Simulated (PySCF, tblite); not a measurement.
# C6H11GeNO: geometry, infrared bands and NMR shifts

Aim: predict the infrared bands and NMR shifts of C6H11GeNO (`C=[N][Ge@H]([CH3])/[CH]=C/C(C)=O`).

Programs: tblite 0.8.0 and PySCF 2.14.0, with density-fitted response routines of our own. Each step states its level of theory. These are calculated values for one molecule in the gas phase, unless marked as measured. Atoms count from 0, in the outputs and in this text.

**1. Starting geometry**

20 atoms, charge 0, multiplicity 1; geometry from: force field or distance geometry start.

Bonds of the start (Å): C0–N1 1.29, N1–Ge2 1.85, Ge2–C3 1.95, Ge2–C4 1.93, C4–C5 1.32, C5–C6 1.47, C6–C7 1.49, C6–O8 1.26, C0–H9 1.08, C0–H10 1.08, Ge2–H11 1.55, C3–H12 1.11, C3–H13 1.09, C3–H14 1.11, C4–H15 1.07, C5–H16 1.09, C7–H17 1.11, C7–H18 1.13, C7–H19 1.09.

**2. Relaxing the molecule with GFN2-xTB**

What the job is given:

```
{"job": {"kind": "relax", "xc": "GFN2-xTB", "basis": "xTB"}, "charge": 0, "multiplicity": 1}
C      3.691300    -0.525200    -1.239200
N      2.414300    -0.723300    -1.279200
Ge     1.403100     0.078300     0.042900
C      2.114400    -0.295600     1.817000
C     -0.391500    -0.622600     0.040500
C     -1.461800     0.085300    -0.260900
C     -2.779900    -0.559200    -0.234500
C     -3.994700     0.232700    -0.555200
O     -2.859500    -1.782300     0.072000
H      4.171100     0.092300    -0.489900
H      4.266700    -1.009200    -2.018700
H      1.435900     1.615500    -0.145600
H      3.197400    -0.071500     1.874400
H      1.552600     0.282000     2.548100
H      2.005700    -1.388600     1.973700
H     -0.524300    -1.653300     0.295200
H     -1.366200     1.136800    -0.512900
H     -4.108500     0.207300    -1.654500
H     -4.886000    -0.239700    -0.039500
H     -3.885100     1.267100    -0.236900
```

On the command line:

```sh
$ OMP_NUM_THREADS=1 python probes_run.py task.json out
```

This one command runs all jobs of the session in turn.

The program printed:

```text
step      E/eV     max force
  0    -741.80455    3.470
  1    -741.91151    3.439
  2    -742.03386    0.519
  3    -742.05173    0.319
  4    -742.08040    0.454
  5    -742.09128    0.343
  6    -742.10572    0.339
  7    -742.11692    0.407
  8    -742.12653    0.285
  9    -742.13970    0.292
 10    -742.15068    0.269
 11    -742.15675    0.174
 12    -742.16033    0.169
 13    -742.16315    0.150
 14    -742.16564    0.126
 15    -742.16767    0.098
 16    -742.16949    0.086
 17    -742.17143    0.132
 18    -742.17338    0.121
 19    -742.17482    0.073
 20    -742.17571    0.062
 21    -742.17639    0.056
 22    -742.17713    0.075
 23    -742.17794    0.072
 24    -742.17874    0.075
 25    -742.17956    0.075
 26    -742.18048    0.109
 27    -742.18152    0.114
 28    -742.18258    0.085
 29    -742.18355    0.070
 30    -742.18443    0.062
 31    -742.18531    0.074
 32    -742.18631    0.092
 33    -742.18746    0.091
 34    -742.18873    0.103
 35    -742.18992    0.078
 36    -742.19095    0.082
 37    -742.19190    0.071
 38    -742.19293    0.085
 39    -742.19402    0.086
 40    -742.19508    0.073
 41    -742.19618    0.084
 42    -742.19757    0.091
 43    -742.19955    0.133
 44    -742.20226    0.136
 45    -742.20556    0.126
 46    -742.20919    0.158
 47    -742.21294    0.166
 48    -742.21563    0.254
 49    -742.21072    0.310
 50    -742.22010    0.135
 51    -742.22155    0.121
 52    -742.22429    0.122
 53    -742.22602    0.166
 54    -742.22840    0.154
 55    -742.23015    0.094
 56    -742.23123    0.103
 57    -742.23256    0.086
 58    -742.23456    0.125
 59    -742.23579    0.103
 60    -742.23705    0.102
 61    -742.23809    0.068
 62    -742.23947    0.132
 63    -742.24028    0.141
 64    -742.24247    0.177
 65    -742.24432    0.145
 66    -742.24699    0.101
 67    -742.24851    0.109
 68    -742.25103    0.117
 69    -742.25349    0.107
 70    -742.25540    0.095
 71    -742.25648    0.135
 72    -742.25865    0.141
 73    -742.26135    0.121
 74    -742.26392    0.076
 75    -742.26592    0.081
 76    -742.26704    0.088
 77    -742.26807    0.091
 78    -742.26908    0.097
 79    -742.26993    0.072
 80    -742.27078    0.064
 81    -742.27165    0.076
 82    -742.27252    0.083
 83    -742.27357    0.087
 84    -742.27486    0.098
 85    -742.27623    0.092
 86    -742.27753    0.092
 87    -742.27851    0.085
 88    -742.27928    0.059
 89    -742.27992    0.049
 90    -742.28039    0.047
 91    -742.28072    0.040
 92    -742.28097    0.034
 93    -742.28122    0.039
 94    -742.28149    0.032
 95    -742.28175    0.033
 96    -742.28194    0.034
 97    -742.28211    0.040
 98    -742.28229    0.036
 99    -742.28254    0.039
100    -742.28283    0.034
101    -742.28309    0.033
102    -742.28326    0.032
103    -742.28338    0.024
104    -742.28349    0.039
105    -742.28360    0.020
106    -742.28370    0.026
107    -742.28381    0.026
108    -742.28392    0.026
109    -742.28404    0.028
110    -742.28419    0.042
111    -742.28435    0.033
112    -742.28452    0.030
113    -742.28468    0.023
114    -742.28481    0.024
115    -742.28492    0.031
116    -742.28503    0.034
117    -742.28516    0.031
118    -742.28528    0.024
119    -742.28538    0.019
120    -742.28546    0.018
121    -742.28553    0.019
122    -742.28562    0.019
123    -742.28572    0.023
124    -742.28582    0.028
125    -742.28591    0.023
126    -742.28601    0.022
127    -742.28614    0.024
128    -742.28625    0.021
129    -742.28632    0.022
130    -742.28636    0.014
131    -742.28638    0.014
132    -742.28642    0.020
133    -742.28645    0.024
134    -742.28648    0.032
135    -742.28652    0.024
136    -742.28655    0.022
137    -742.28658    0.017
138    -742.28661    0.016
139    -742.28665    0.015
140    -742.28667    0.008
```

Relaxation path: (not every step is listed)

| step | energy from step 0 (eV) | largest force (eV/Å) |
| --- | --- | --- |
| 0 | 0.0000 | 3.4697 |
| 1 | -0.1070 | 3.4387 |
| 2 | -0.2293 | 0.5193 |
| 3 | -0.2472 | 0.3188 |
| 4 | -0.2759 | 0.4542 |
| 5 | -0.2867 | 0.3429 |
| 6 | -0.3012 | 0.3393 |
| 7 | -0.3124 | 0.4072 |
| 8 | -0.3220 | 0.2847 |
| 20 | -0.3712 | 0.0617 |
| 32 | -0.3818 | 0.0918 |
| 44 | -0.3977 | 0.1355 |
| 56 | -0.4267 | 0.1033 |
| 68 | -0.4465 | 0.1165 |
| 80 | -0.4662 | 0.0643 |
| 92 | -0.4764 | 0.0340 |
| 104 | -0.4789 | 0.0387 |
| 116 | -0.4805 | 0.0339 |
| 128 | -0.4817 | 0.0212 |
| 135 | -0.4820 | 0.0242 |
| 136 | -0.4820 | 0.0218 |
| 137 | -0.4820 | 0.0166 |
| 138 | -0.4821 | 0.0163 |
| 139 | -0.4821 | 0.0150 |
| 140 | -0.4821 | 0.0084 |

Close pairs (by a distance rule), those that changed most:

```
   bond  before (Å)  after (Å)  change (Å)
  C6–O8       1.263      1.210      -0.054
 C7–H18       1.133      1.087      -0.046
  C0–N1       1.293      1.250      -0.042
 Ge2–C3       1.948      1.987      +0.040
Ge2–H11       1.549      1.510      -0.039
 Ge2–C4       1.927      1.956      +0.030
  C6–C7       1.485      1.508      +0.023
 C3–H14       1.110      1.088      -0.022
```

The final coordinates are the input of the step that follows.

**3. Vibrational analysis with GFN2-xTB**

What the job is given:

```
{"job": {"kind": "ir", "xc": "GFN2-xTB", "basis": "xTB"}, "charge": 0, "multiplicity": 1}
C      3.393192    -0.806272    -1.347136
N      2.371153    -0.090241    -1.267563
Ge     1.407431     0.364700     0.240142
C      2.306771    -0.089830     1.952965
C     -0.322119    -0.534686     0.075454
C     -1.475899     0.067721    -0.204998
C     -2.742339    -0.691995    -0.308568
C     -3.942152     0.146619    -0.671695
O     -2.808636    -1.884433    -0.114648
H      3.904591    -1.284854    -0.504161
H      3.838925    -0.985494    -2.323922
H      1.201040     1.848473     0.051800
H      3.287105     0.375976     2.008396
H      1.715116     0.250750     2.795973
H      2.429596    -1.167233     2.036041
H     -0.353977    -1.607969     0.227180
H     -1.527045     1.134883    -0.372333
H     -3.756951     0.659406    -1.613386
H     -4.826660    -0.478160    -0.760432
H     -4.104289     0.899294     0.097855
```

The program printed:

```text
mode    cm-1     km/mol
  1      15.9      5.86
  2      47.7      2.04
  3      66.9      6.96
  4      84.1      0.10
  5      92.8      0.47
  6     102.4      3.36
  7     115.0      5.93
  8     129.9      0.37
  9     165.6     17.57
 10     197.8      1.76
 11     213.2      3.99
 12     298.1     21.71
 13     376.0      2.14
 14     480.1      8.01
 15     488.7     22.89
 16     532.2     22.29
 17     544.1     12.33
 18     564.7     38.17
 19     613.8    145.99
 20     673.9    117.91
 21     710.3     15.28
 22     723.3     15.80
 23     769.5    123.47
 24     794.1    109.75
 25     897.7      8.10
 26     982.7     28.86
 27     989.6     23.62
 28     999.8      8.68
 29    1010.7     20.16
 30    1139.9     12.68
 31    1149.1     48.61
 32    1186.5    207.32
 33    1288.9     53.07
 34    1309.9      4.46
 35    1364.4     36.60
 36    1445.6      1.49
 37    1452.9     11.43
 38    1456.4      1.15
 39    1457.9      0.66
 40    1458.6      9.70
 41    1617.7    101.68
 42    1722.6     88.27
 43    1736.5    246.09
 44    1935.8    371.55
 45    2837.5     96.49
 46    2957.2     77.09
 47    3008.7     16.53
 48    3016.8     12.65
 49    3019.1     25.72
 50    3021.1     10.16
 51    3028.8      4.45
 52    3041.3     12.57
 53    3055.9     22.11
 54    3059.7     24.60
```

Which atoms move in the most intense modes:

| cm⁻¹ | km/mol | atoms |
| --- | --- | --- |
| 614 | 146.0 | H11 64 % |
| 674 | 117.9 | H11 64 % |
| 770 | 123.5 | H13 39 %, H12 30 %, C3 16 % |
| 794 | 109.8 | H14 37 %, H12 19 %, H11 17 %, C3 16 % |
| 1186 | 207.3 | C6 37 %, H15 35 % |
| 1618 | 101.7 | C5 50 %, C4 43 % |
| 1736 | 246.1 | C6 59 %, O8 35 % |
| 1936 | 371.6 | H11 98 % |

**4. Nuclear shieldings: PBE0/pcSseg-1**

Same as in step 3 but for these lines:

```diff
@@ -1,2 +1,2 @@
-{"job": {"kind": "ir", "xc": "GFN2-xTB", "basis": "xTB"}, "charge": 0, "multiplicity": 1}
+{"job": {"kind": "nmr", "xc": "PBE0", "basis": "pcSseg-1"}, "charge": 0, "multiplicity": 1}
 C      3.393192    -0.806272    -1.347136
```

With the program's defaults for keys left out, this is: GIAO PBE0/pcSseg-1 NMR shielding, non-relativistic, gas phase.

The program printed:

```text
coarse grid: 75992 points
cycle   1  E = -2441.0378423079  dE =  3.704e-01  |g| = 1.223e+00  |ddm| = 4.135e+00
cycle   2  E = -2440.5740630517  dE =  4.638e-01  |g| = 1.937e+00  |ddm| = 3.156e+00
cycle   3  E = -2441.2109647831  dE = -6.369e-01  |g| = 4.298e-01  |ddm| = 2.658e+00
cycle   4  E = -2441.2443199194  dE = -3.336e-02  |g| = 8.914e-02  |ddm| = 4.023e-01
cycle   5  E = -2441.2452860590  dE = -9.661e-04  |g| = 2.939e-02  |ddm| = 7.859e-02
cycle   6  E = -2441.2454427523  dE = -1.567e-04  |g| = 1.083e-02  |ddm| = 2.526e-02
cycle   7  E = -2441.2454666986  dE = -2.395e-05  |g| = 2.970e-03  |ddm| = 1.074e-02
cycle   8  E = -2441.2454685366  dE = -1.838e-06  |g| = 8.447e-04  |ddm| = 2.891e-03
final grid: 161584 points
cycle   9  E = -2441.2455084268  dE =  3.279e-07  |g| = 1.576e-03  |ddm| = 2.945e-03
cycle  10  E = -2441.2455068912  dE =  1.536e-06  |g| = 3.148e-03  |ddm| = 4.364e-03
cycle  11  E = -2441.2455089627  dE = -2.072e-06  |g| = 1.671e-04  |ddm| = 2.980e-03
cycle  12  E = -2441.2455089688  dE = -6.098e-09  |g| = 3.870e-05  |ddm| = 1.504e-04
cycle  13  E = -2441.2455089691  dE = -3.333e-10  |g| = 8.443e-06  |ddm| = 3.526e-05
converged SCF energy = -2441.2455089691

GIAO shielding tensors (ppm)
atom      isotropic    diamagn.    paramagn.     s11        s22        s33       span
  0 C       15.136     252.620    -237.483    -85.095      5.538    124.966    210.062
  1 N     -169.744     332.628    -502.372   -597.547   -193.703    282.018    879.565
  2 Ge    1357.214    2758.267   -1401.053   1278.765   1367.115   1425.762    146.997
  3 C      192.166     253.174     -61.009    184.430    192.975    199.093     14.662
  4 C       33.449     264.379    -230.930    -76.567     -0.685    177.598    254.166
  5 C       39.477     260.868    -221.391    -74.995     59.457    133.969    208.964
  6 C      -10.566     247.203    -257.768   -101.709    -32.801    102.813    204.523
  7 C      153.073     252.226     -99.154    134.304    136.002    188.912     54.607
  8 O     -306.077     402.667    -708.743   -892.405   -398.836    373.011   1265.416
  9 H       22.943      30.206      -7.263     20.952     21.158     26.720      5.768
 10 H       22.823      28.148      -5.326     21.400     22.583     24.485      3.085
 11 H       26.367      31.291      -4.924     20.560     21.548     36.995     16.435
 12 H       31.267      29.013       2.254     26.284     27.762     39.753     13.468
 13 H       31.314      31.624      -0.310     26.463     28.739     38.739     12.276
 14 H       30.983      31.636      -0.653     26.064     28.035     38.851     12.787
 15 H       24.057      35.873     -11.816     21.051     22.440     28.681      7.629
 16 H       24.725      37.285     -12.560     19.559     23.110     31.506     11.948
 17 H       29.326      29.288       0.038     26.297     29.108     32.573      6.277
 18 H       29.610      26.078       3.532     26.227     28.048     34.554      8.328
 19 H       29.383      29.005       0.378     26.415     28.998     32.738      6.323
```

Wall time 71 s (1 thread of Arm Neoverse V2, shared host); peak memory 1.1 GiB.

The references, computed at this level on geometries of the same kind, shield at (ppm): 1H TMS 31.72, 13C TMS 186.9, 15N NH3 267.7, 17O H2O 336.1, 73Ge GeMe4 1331. Their shielding less the atom's gives the shift. The references are single molecules in the gas phase, so shifts against H2O, NH3, PH3, H3PO4 or CFCl3 are not on the usual liquid scales and can be off by tens of ppm. Atoms listed in one row are averaged.

```
        atoms                                  environment  σ (ppm)  δ (ppm)
           C6                       ketone carbonyl carbon    -10.6    197.5
           C0                                   C=N carbon     15.1    171.8
           C4                   β carbon of a C=C–C=O unit     33.4    153.5
           C5                   α carbon of a C=C–C=O unit     39.5    147.4
           C7                methyl carbon α to a carbonyl    153.1     33.9
           C3                   methyl carbon bonded to Ge    192.2     -5.2
          H10                     hydrogen on a C=N carbon    22.82     8.89
           H9                     hydrogen on a C=N carbon    22.94     8.77
          H15     hydrogen on a β carbon of a C=C–C=O unit    24.06     7.66
          H16    hydrogen on an α carbon of a C=C–C=O unit    24.72     6.99
          H11     hydrogen on a germanium bonded to 2 C, N    26.37     5.35
H17, H18, H19  hydrogen on a methyl carbon α to a carbonyl    29.44     2.28
H12, H13, H14     hydrogen on a methyl carbon bonded to Ge    31.19     0.53
           N1                               imine nitrogen   -169.7    437.5
          Ge2                germanium bonded to 2 C, N, H     1357      -26
           O8                                ketone oxygen   -306.1    642.2
```

Charges from the same density, by scheme (e):

```csv
atoms,Mulliken,IAO,Hirshfeld,ESP fit
C0,0.04,-0.09,0.01,0.26
N1,-0.61,-0.48,-0.24,-0.65
Ge2,0.85,0.90,0.41,0.89
C3,-0.57,-0.70,-0.21,-0.80
C4,-0.36,-0.34,-0.10,-0.22
C5,-0.21,-0.19,-0.06,-0.50
C6,0.21,0.38,0.16,0.88
C7,-0.26,-0.48,-0.12,-0.68
O8,-0.36,-0.42,-0.23,-0.55
```

Mayer bond orders: C0–N1 1.96, N1–Ge2 0.88, Ge2–C3 0.98, Ge2–C4 0.85, C4–C5 1.81, C5–C6 0.95, C6–C7 1.02, C6–O8 2.02.

**5. Results**

| quantity | value |
| --- | --- |
| strongest single infrared mode (GFN2-xTB) | 1936 cm⁻¹, 372 km/mol |
| zero-point energy (GFN2-xTB) | 93.6 kcal/mol |
| 13C shifts against TMS (PBE0/pcSseg-1) | 197.5, 171.8, 153.5, 147.4, 33.9, -5.2 ppm |
| 1H shifts against TMS (PBE0/pcSseg-1, means over atoms taken as alike) | 8.89, 8.77, 7.66, 6.99, 5.35, 2.28, 0.53 ppm |
| 15N shifts against NH3 (PBE0/pcSseg-1) | 437.5 ppm |
| 73Ge shifts against GeMe4 (PBE0/pcSseg-1) | -26 ppm |
| 17O shifts against H2O (PBE0/pcSseg-1) | 642.2 ppm |

What this shows: Relaxing lowered the energy by 0.482 eV in 140 steps; the close pair that moved most is C6–O8, from 1.263 to 1.210 Å. All 54 modes are real, so the xTB geometry is a minimum. The strongest single mode, at 1936 cm⁻¹, moves mainly H11. GFN2-xTB is a fitted tight-binding method: band positions and strengths are rough. Its intensities can rank the bands wrongly. C6 (ketone carbonyl carbon) lies farthest downfield among carbon, at 197.5 ppm; the double bond to the heteroatom, with no lone-pair donor beside it, deshields it most. At PBE0/pcSseg-1: The largest span, 1265 ppm, is at O8, where the paramagnetic term is -709 ppm. Spin-orbit coupling is left out, which matters for shieldings and couplings at and beside the heavy atoms.
